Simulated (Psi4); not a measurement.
# CH3Cl2Si (SMILES [CH2][SiH](Cl)Cl) at U-revPBE/6-31G(d) (spherical functions)

Aim: the vertical doublet–quartet gap of CH3Cl2Si at U-revPBE/6-31G* (spherical functions), from 2 runs. 

Program for the calculation: Psi4 1.11.

## 1. The system as given

CH3Cl2Si: 7 atoms, total charge 0, spin state doublet. As SMILES, `[CH2][SiH](Cl)Cl`. The coordinates come from a PBE0-D4/def2-TZVP relaxation. This is one conformer, not always the lowest.

Bond lengths: C1–Si2 1.823 Å, Si2–Cl3 2.049 Å, Si2–Cl4 2.049 Å, C1–H5 1.085 Å, C1–H6 1.085 Å, Si2–H7 1.475 Å. Angles: C1–Si2–Cl3 110.0°, C1–Si2–Cl4 110.0°, Cl3–Si2–Cl4 107.9°, C1–Si2–H7 112.5°, Cl3–Si2–H7 108.1°, Cl4–Si2–H7 108.2°, Si2–C1–H5 122.1°, Si2–C1–H6 122.1°, H5–C1–H6 115.8°.

## 2. Energy and gradient at U-revPBE/6-31G(d) (spherical functions)

input.json reads:

```json
{
  "schema_name": "qcschema_input",
  "schema_version": 1,
  "molecule": {
    "schema_name": "qcschema_molecule",
    "schema_version": 2,
    "symbols": ["C", "Si", "Cl", "Cl", "H", "H", "H"],
    "geometry": [-1.30901329, 1.68676954, 0.37322091, 0.88117929, -0.9439182, -0.00736993, 3.0118455, -0.44484153, -3.20176297, -1.0847028, -4.2566081, -0.39533071, -2.73575651, 2.13009929, -1.0308456, -1.26384883, 2.91131207, 2.01728264, 2.61632582, -1.21131445, 2.15806723],
    "molecular_charge": 0,
    "molecular_multiplicity": 2,
    "fix_symmetry": "c1"
  },
  "driver": "gradient",
  "model": {
    "method": "revpbe",
    "basis": "6-31G*"
  },
  "keywords": {
    "reference": "uks",
    "puream": true,
    "e_convergence": 1e-09,
    "d_convergence": 1e-08,
    "scf_type": "pk",
    "dft_radial_points": 99,
    "dft_spherical_points": 590,
    "maxiter": 100,
    "scf_properties": ["MAYER_INDICES", "LOWDIN_CHARGES", "DIPOLE"]
  }
}
```

The run is started by

```console
$ psi4 --qcschema input.json -n 1 --memory 2200MB
```

stdout:

```text
[...]
  Running in c1 symmetry.
[...]
  Nuclear repulsion =  261.789143725078929
[...]
  Multiplicity = 2
[...]
  Nalpha       = 29
  Nbeta        = 28
[...]
    Number of basis functions: 74
[...]
   @UKS iter   1: -1249.29887801944574    1.87851e-02   8.41412e-03 ADIIS/DIIS
[...]
   @UKS iter  14: -1249.53882150175605    4.54747e-13   1.15774e-09 DIIS
[...]
   @S^2 Observed:                7.533671424E-01
[...]
    Orbital Energies [Eh]
    ---------------------
    Alpha Occupied:
       1A   -100.673665     2A   -100.673627     3A    -65.491170
       4A     -9.940143     5A     -9.178707     6A     -9.178647
       7A     -6.995256     8A     -6.995218     9A     -6.988135
      10A     -6.988096    11A     -6.987776    12A     -6.987732
      13A     -5.122202    14A     -3.529987    15A     -3.528044
      16A     -3.524899    17A     -0.776930    18A     -0.751026
      19A     -0.646952    20A     -0.484003    21A     -0.410901
      22A     -0.375214    23A     -0.365281    24A     -0.356003
      25A     -0.301942    26A     -0.296559    27A     -0.285511
      28A     -0.281231    29A     -0.226494
    Alpha Virtual:
[...]
  @UKS Final Energy: -1249.53882150175605
   => Energetics <=
    Nuclear Repulsion Energy =            261.7891437250789295
    One-Electron Energy =               -2246.5908524236720041
    Two-Electron Energy =                 819.0543851175627879
    DFT Exchange-Correlation Energy =     -83.7914979207258028
    Empirical Dispersion Energy =           0.0000000000000000
    VV10 Nonlocal Energy =                  0.0000000000000000
    Total Energy =                      -1249.5388215017560469
[...]
 Multipole Moments:
 ------------------------------------------------------------------------------------
     Multipole            Electronic (a.u.)      Nuclear  (a.u.)        Total (a.u.)
 ------------------------------------------------------------------------------------
 L = 1.  Multiply by 2.5417464519 to convert [e a0] to [Debye]
 Dipole X            :          1.6763858           -1.9619314           -0.2855456
 Dipole Y            :         -4.2674414            4.9504236            0.6829823
 Dipole Z            :         -3.3495502            3.8587550            0.5092048
 Magnitude           :                                                    0.8984935
[...]
  -Total Gradient:
     Atom            X                  Y                   Z
    ------   -----------------  -----------------  -----------------
       1        0.001325782308    -0.001780021179    -0.000562494392
       2       -0.001986264940    -0.002000271944    -0.005650054851
       3       -0.008656832675    -0.002348219195     0.011570939853
       4        0.007405974906     0.012583878215     0.000553444951
       5        0.005502086648    -0.002130578632     0.004884869581
       6        0.000144995119    -0.004829245638    -0.006043861250
       7       -0.003740084565     0.000511558353    -0.004749273589
[...]
```

The result, in JSON:

```text
{
 "driver": "gradient",
 "model": {
  "method": "revpbe",
  "basis": "6-31G*"
 },
 "success": true,
 "return_result": [0.0013257823076511105, -0.001780021179367361, -0.0005624943916096225, -0.0019862649395607206, -0.002000271943704935, -0.005650054851390689, -0.008656832675333334, -0.0023482191953492944, 0.011570939853384754, 0.0074059749057795166, 0.01258387821511231, 0.0005534449513618853, 0.005502086648295296, -0.002130578631744054, 0.004884869581230855, 0.00014499511936111927, -0.004829245638455493, -0.006043861250316418, -0.0037400845654656095, 0.0005115583529308153, -0.00474927358851468],
 "properties": {
  "calcinfo_nbasis": 74,
  "calcinfo_nmo": 74,
  "calcinfo_nalpha": 29,
  "calcinfo_nbeta": 28,
  "calcinfo_natom": 7,
  "nuclear_repulsion_energy": 261.78914372507893,
  "return_energy": -1249.538821501756,
  "return_gradient": [0.0013257823076511105, -0.001780021179367361, -0.0005624943916096225, -0.0019862649395607206, -0.002000271943704935, -0.005650054851390689, -0.008656832675333334, -0.0023482191953492944, 0.011570939853384754, 0.0074059749057795166, 0.01258387821511231, 0.0005534449513618853, 0.005502086648295296, -0.002130578631744054, 0.004884869581230855, 0.00014499511936111927, -0.004829245638455493, -0.006043861250316418, -0.0037400845654656095, 0.0005115583529308153, -0.00474927358851468],
  "scf_one_electron_energy": -2246.590852423672,
  "scf_two_electron_energy": 819.0543851175628,
  "scf_xc_energy": -83.7914979207258,
  "scf_dipole_moment": [-0.28554559830279813, 0.6829822519816746, 0.5092048066466659],
  "scf_total_energy": -1249.538821501756,
  "scf_total_gradient": [0.0013257823076511105, -0.001780021179367361, -0.0005624943916096225, -0.0019862649395607206, -0.002000271943704935, -0.005650054851390689, -0.008656832675333334, -0.0023482191953492944, 0.011570939853384754, 0.0074059749057795166, 0.01258387821511231, 0.0005534449513618853, 0.005502086648295296, -0.002130578631744054, 0.004884869581230855, 0.00014499511936111927, -0.004829245638455493, -0.006043861250316418, -0.0037400845654656095, 0.0005115583529308153, -0.00474927358851468],
  "scf_iterations": 14
 }
}
```

It took 35 s on 1 thread of Intel Xeon Platinum 8259CL at 2.50GHz (Skylake/Cascade Lake), shared host; peak memory 0.93 GiB.

## 3. The quartet

job.in reads:

```
memory 2200 mb

molecule m {
  0 4
  C     -0.692700     0.892600     0.197500
  Si     0.466300    -0.499500    -0.003900
  Cl     1.593800    -0.235400    -1.694300
  Cl    -0.574000    -2.252500    -0.209200
  H     -1.447700     1.127200    -0.545500
  H     -0.668800     1.540600     1.067500
  H      1.384500    -0.641000     1.142000
  units angstrom
  symmetry c1
  no_reorient
  no_com
}

set globals {
  basis 6-31G*
  reference uks
  puream true
  e_convergence 1e-09
  d_convergence 1e-08
  scf_type pk
  dft_radial_points 99
  dft_spherical_points 590
  maxiter 100
}

result, w = gradient('revpbe', return_wfn=True)
oeprop(w, 'WIBERG_LOWDIN_INDICES', 'MAYER_INDICES', 'LOWDIN_CHARGES')
```

The run is started by

```console
$ psi4 -n 1 job.in job.out
```

job.out, cut to the lines that bear on the results:

```text
[...]
  Running in c1 symmetry.
[...]
  Nuclear repulsion =  261.789143782980091
[...]
  Multiplicity = 4
[...]
  Nalpha       = 30
  Nbeta        = 27
[...]
    Number of basis functions: 74
[...]
   @UKS iter   1: -1248.98250280997081    3.35160e-01   8.99518e-03 ADIIS/DIIS
[...]
   @UKS iter  20: -1249.27894821519862   -2.95586e-12   3.90832e-09 DIIS
[...]
   @S^2 Observed:                3.753957583E+00
[...]
  @UKS Final Energy: -1249.27894821519862
   => Energetics <=
    Nuclear Repulsion Energy =            261.7891437829800907
    One-Electron Energy =               -2246.3468610826098484
    Two-Electron Energy =                 819.0395473971670981
    DFT Exchange-Correlation Energy =     -83.7607783127360506
    Empirical Dispersion Energy =           0.0000000000000000
    VV10 Nonlocal Energy =                  0.0000000000000000
    Total Energy =                      -1249.2789482151986249
[...]
 Multipole Moments:
 ------------------------------------------------------------------------------------
     Multipole            Electronic (a.u.)      Nuclear  (a.u.)        Total (a.u.)
 ------------------------------------------------------------------------------------
 L = 1.  Multiply by 2.5417464519 to convert [e a0] to [Debye]
 Dipole X            :        -36.1874848           35.8605768           -0.3269080
 Dipole Y            :         79.8638987          -79.1887843            0.6751144
 Dipole Z            :         56.3114172          -55.8699419            0.4414753
 Magnitude           :                                                    0.8703728
[...]
  -Total Gradient:
     Atom            X                  Y                   Z
    ------   -----------------  -----------------  -----------------
       1        0.005384901308    -0.015365674450    -0.012587729340
       2       -0.005410045513    -0.007845221939    -0.014504910700
       3       -0.054979415744    -0.033341522657     0.057714176967
       4        0.054005398846     0.069032601982    -0.015509925890
       5        0.006088079345     0.000368860688     0.008885393093
       6        0.001979266523    -0.008447977566    -0.008229728002
       7       -0.007071263185    -0.004394384816    -0.015762316705
[...]
```

Run time: 44 s. Hardware: 1 thread of Intel Xeon Platinum 8259CL at 2.50GHz (Skylake/Cascade Lake), shared host; peak memory 0.93 GiB.

## 4. Results

Level: U-revPBE/6-31G* (spherical functions).

| quantity | value |
| --- | --- |
| doublet: total energy | -1249.53882 Eh |
| doublet: dipole moment | 2.28 D |
| doublet: HOMO energy (highest over α and β) | -6.16 eV |
| doublet: LUMO energy (lowest over α and β) | -3.91 eV |
| doublet: ⟨S²⟩ | 0.753 |
| doublet: largest force on an atom | 0.753 eV/Å |
| quartet: total energy | -1249.27895 Eh |
| quartet: dipole moment | 2.21 D |
| quartet: HOMO energy (highest over α and β) | -0.64 eV |
| quartet: ⟨S²⟩ | 3.754 |
| quartet: largest force on an atom | 4.577 eV/Å |
| vertical energy of the quartet above the doublet | 7.072 eV |

At this shape the quartet lies 7.07 eV (682 kJ/mol) above the doublet. The largest force (doublet) is 0.75 eV/Å: the shape isn't a stationary point for this species at this level.
